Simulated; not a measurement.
# Co on Be(0001): molecular dynamics, part 3 of 3

The plan is to see how the atoms of the slab or sheet move when hot. The start is relaxed first. Runs: 60 steps of 1 fs under a Langevin thermostat at 300 K; 70 steps of 1 fs under a Langevin thermostat at 450 K. The slab cell is 2×2, 4 layers thick, and the adsorbate is set down on it by hand.

DFT LDA, plane waves, PAW, scalar-relativistic, collinear spin. Earlier steps stand in the parts before.

**11. Frames from the trajectory**

Positions (Å) and forces (eV/Å):

```xyz
17
Lattice="4.580 0.000 0.000 2.290 3.966 0.000 0.000 0.000 17.383" Properties=species:S:1:pos:R:3:forces:R:3 pbc="T T T" time_fs=12.0 T=361 dE=0.1337
Be    0.000    1.322    1.000   -0.266    0.201   -0.188
Be    2.290    1.322    1.000   -0.149    0.018   -0.189
Be    1.145    3.305    1.000   -0.307    0.145   -0.203
Be    3.435    3.305    1.000    0.038    0.101    0.017
Be   -0.116    0.057    2.700    0.608    0.019    0.431
Be    2.283    0.163    2.816   -0.296   -1.033   -0.419
Be    1.082    2.023    2.719    0.037    0.185    0.400
Be    3.259    1.957    2.771    1.073    0.634   -0.407
Be   -0.059    1.455    4.427    0.429   -0.586    0.329
Be    2.266    1.430    4.489   -0.022   -0.425   -0.013
Be    1.178    3.444    4.487   -0.583   -0.436   -0.187
Be    3.405    3.301    4.339    0.052    0.651    0.739
Be    0.049    0.081    6.191    0.136   -0.154    0.170
Be    2.295   -0.034    6.590    0.274    0.438   -0.049
Be    1.247    2.009    6.220   -1.127   -0.147   -0.566
Be    3.572    1.998    6.262   -0.157   -0.126   -0.469
Co    2.339    2.585    7.687    0.260    0.515    0.603
17
Lattice="4.580 0.000 0.000 2.290 3.966 0.000 0.000 0.000 17.383" Properties=species:S:1:pos:R:3:forces:R:3 pbc="T T T" time_fs=23.0 T=317 dE=0.2142
Be    0.000    1.322    1.000   -0.117    0.177    0.034
Be    2.290    1.322    1.000   -0.227   -0.100   -0.119
Be    1.145    3.305    1.000   -0.224    0.293   -0.108
Be    3.435    3.305    1.000    0.066    0.080    0.049
Be   -0.044    0.029    2.752    0.094    0.295    0.070
Be    2.250    0.150    2.888   -0.253   -0.882   -0.940
Be    1.169    2.097    2.748   -0.583   -0.536    0.355
Be    3.253    1.930    2.747    1.385    0.783    0.119
Be   -0.091    1.441    4.434    0.662   -0.521    0.133
Be    2.314    1.429    4.534   -0.379   -0.497   -0.103
Be    1.111    3.416    4.454    0.068   -0.318    0.383
Be    3.345    3.266    4.417    0.532    0.660    0.107
Be    0.108    0.065    6.166   -0.438   -0.258    0.420
Be    2.370   -0.057    6.508    0.032    0.720    0.149
Be    1.151    1.965    6.180    0.121    0.345    0.234
Be    3.618    2.048    6.296   -0.261   -0.630   -0.799
Co    2.376    2.551    7.698   -0.481    0.389    0.015
17
Lattice="4.580 0.000 0.000 2.290 3.966 0.000 0.000 0.000 17.383" Properties=species:S:1:pos:R:3:forces:R:3 pbc="T T T" time_fs=35.0 T=270 dE=0.0327
Be    0.000    1.322    1.000    0.028    0.102    0.139
Be    2.290    1.322    1.000   -0.164    0.004    0.042
Be    1.145    3.305    1.000   -0.152    0.278    0.011
Be    3.435    3.305    1.000   -0.064    0.130   -0.024
Be   -0.023    0.033    2.821   -0.255    0.196   -0.399
Be    2.163    0.064    2.840    0.604   -0.046   -0.269
Be    1.165    2.132    2.801   -0.290   -0.879    0.065
Be    3.371    2.006    2.751    0.356   -0.049    0.375
Be   -0.010    1.362    4.479   -0.020   -0.076   -0.196
Be    2.316    1.366    4.562   -0.312   -0.172   -0.499
Be    1.062    3.367    4.519    0.228    0.065   -0.290
Be    3.314    3.279    4.466    0.821    0.177   -0.016
Be    0.084    0.028    6.161   -0.354   -0.081    0.790
Be    2.407    0.019    6.434   -0.461    0.319    0.386
Be    1.054    2.017    6.142    1.156   -0.028    0.856
Be    3.614    1.996    6.253   -0.620   -0.082   -0.371
Co    2.389    2.512    7.711   -0.503    0.144   -0.601
17
Lattice="4.580 0.000 0.000 2.290 3.966 0.000 0.000 0.000 17.383" Properties=species:S:1:pos:R:3:forces:R:3 pbc="T T T" time_fs=47.0 T=366 dE=0.0925
Be    0.000    1.322    1.000    0.066    0.127    0.196
Be    2.290    1.322    1.000   -0.041    0.123    0.088
Be    1.145    3.305    1.000   -0.036    0.105    0.082
Be    3.435    3.305    1.000   -0.263   -0.089   -0.108
Be    0.000    0.083    2.844   -0.333   -0.593   -0.426
Be    2.142   -0.037    2.728    1.118    0.637    0.764
Be    1.111    2.093    2.857    0.317   -0.783   -0.487
Be    3.477    2.031    2.829   -0.452   -0.315   -0.195
Be    0.033    1.287    4.490   -0.046    0.408    0.565
Be    2.344    1.262    4.535   -0.298    0.422   -0.633
Be    1.091    3.260    4.556    0.125    0.779   -0.673
Be    3.440    3.305    4.530    0.037    0.099   -0.064
Be   -0.035    0.037    6.224    0.672   -0.025    0.517
Be    2.421    0.172    6.407   -0.824   -0.597    0.505
Be    1.138    2.082    6.209   -0.145   -0.724    0.119
Be    3.553    1.978    6.237    0.232    0.276   -0.440
Co    2.380    2.482    7.704   -0.128    0.153    0.190
17
Lattice="4.580 0.000 0.000 2.290 3.966 0.000 0.000 0.000 17.383" Properties=species:S:1:pos:R:3:forces:R:3 pbc="T T T" time_fs=58.0 T=355 dE=0.2596
Be    0.000    1.322    1.000    0.018    0.268    0.185
Be    2.290    1.322    1.000    0.070    0.073   -0.019
Be    1.145    3.305    1.000    0.087   -0.160   -0.123
Be    3.435    3.305    1.000   -0.246   -0.174   -0.097
Be   -0.055    0.102    2.765    0.329   -0.822    0.461
Be    2.249   -0.086    2.677    0.349    0.548    1.068
Be    1.150    1.974    2.854   -0.077   -0.146   -0.682
Be    3.477    2.019    2.900   -0.055   -0.195   -0.858
Be    0.057    1.252    4.591    0.035    0.201   -0.469
Be    2.340    1.234    4.435   -0.055    0.266    0.177
Be    1.091    3.207    4.489    0.549    0.953   -0.137
Be    3.576    3.287    4.566   -0.853    0.548   -0.539
Be   -0.042    0.025    6.316    0.775    0.221   -0.037
Be    2.402    0.233    6.383   -0.571   -0.930    0.389
Be    1.235    2.075    6.207   -1.086   -0.606   -0.458
Be    3.521    2.007    6.148    0.360    0.061    0.396
Co    2.378    2.457    7.682    0.369   -0.107    0.744
17
Lattice="4.580 0.000 0.000 2.290 3.966 0.000 0.000 0.000 17.383" Properties=species:S:1:pos:R:3:forces:R:3 pbc="T T T" time_fs=70.0 T=426 dE=0.3713
Be    0.000    1.322    1.000   -0.067    0.113    0.300
Be    2.290    1.322    1.000    0.214   -0.110   -0.099
Be    1.145    3.305    1.000    0.162   -0.249   -0.313
Be    3.435    3.305    1.000    0.061   -0.153    0.085
Be   -0.055    0.004    2.750    0.933   -0.012    0.500
Be    2.421   -0.095    2.733   -1.078    0.359    0.148
Be    1.210    1.911    2.792   -0.642    0.242   -0.176
Be    3.417    1.936    2.934    0.863    0.306   -1.115
Be    0.097    1.268    4.674   -0.467   -0.246   -1.780
Be    2.290    1.211    4.381    0.209    0.402    1.071
Be    1.137    3.326    4.421    0.618   -0.267    0.789
Be    3.626    3.350    4.527   -1.037   -0.188   -0.352
Be    0.008    0.034    6.452    0.172    0.530   -0.809
Be    2.336    0.165    6.420   -0.049   -0.584    0.247
Be    1.161    1.955    6.152   -0.073    0.571    0.411
Be    3.494    2.003    6.117    0.301   -0.123    0.197
Co    2.378    2.417    7.635   -0.119   -0.593    0.896
```

On run 2: Against a set 450 K the second half averages 395 K with a spread of 46 K (in equilibrium 13 atoms would scatter by about 102 K, over a far longer run). The farthest move is 0.33 Å, against a mean nearest distance of 2.1 Å at the start: no atom has changed site so far.

**12. Summary of results**

What follows sums up all 3 parts.

| quantity | value |
| --- | --- |
| relaxation of the start | 4 moves, 0.773 eV lower |
| run 1: length | 60 steps of 1 fs |
| run 1: temperature, first and last step | 300 and 193 K |
| run 1: temperature, second half | mean 196 K, from 137 to 251 K |
| run 1: potential energy, second half | +21 meV/atom from this run's first step |
| run 1: mean square displacement, second half | Be 0.014, Co 0.004 Å² |
| run 2: length | 70 steps of 1 fs |
| run 2: temperature, first and last step | 450 and 426 K |
| run 2: temperature, second half | mean 395 K, from 270 to 489 K |
| run 2: potential energy, second half | +10 meV/atom from this run's first step |
| run 2: mean square displacement, second half | Co 0.035, Be 0.034 Å² |

**Reading.** Mean temperatures of the second halves: 196 K, 395 K. In the last run: the farthest move is 0.33 Å, against a mean nearest distance of 2.1 Å at the start: no atom has changed site so far. 70 fs on 17 atoms is far too short and small for converged averages. The settings are cheap ones for dynamics (low accuracy level or one k-point).

Wall times with 17 atoms in the input: LDA relaxation, 90 s; LDA dynamics run (2 runs), 12 to 14 min each. They ran on one thread of Arm Neoverse V1. Launch command: `dft run input.yaml --threads 1 --pin off --max-ram 3072MiB --backend cpu --events-out ev --progress --plain --runs-dir out`. Each time covers all that its run computed. The hosts were shared, so the times are rough. The program was a development build.
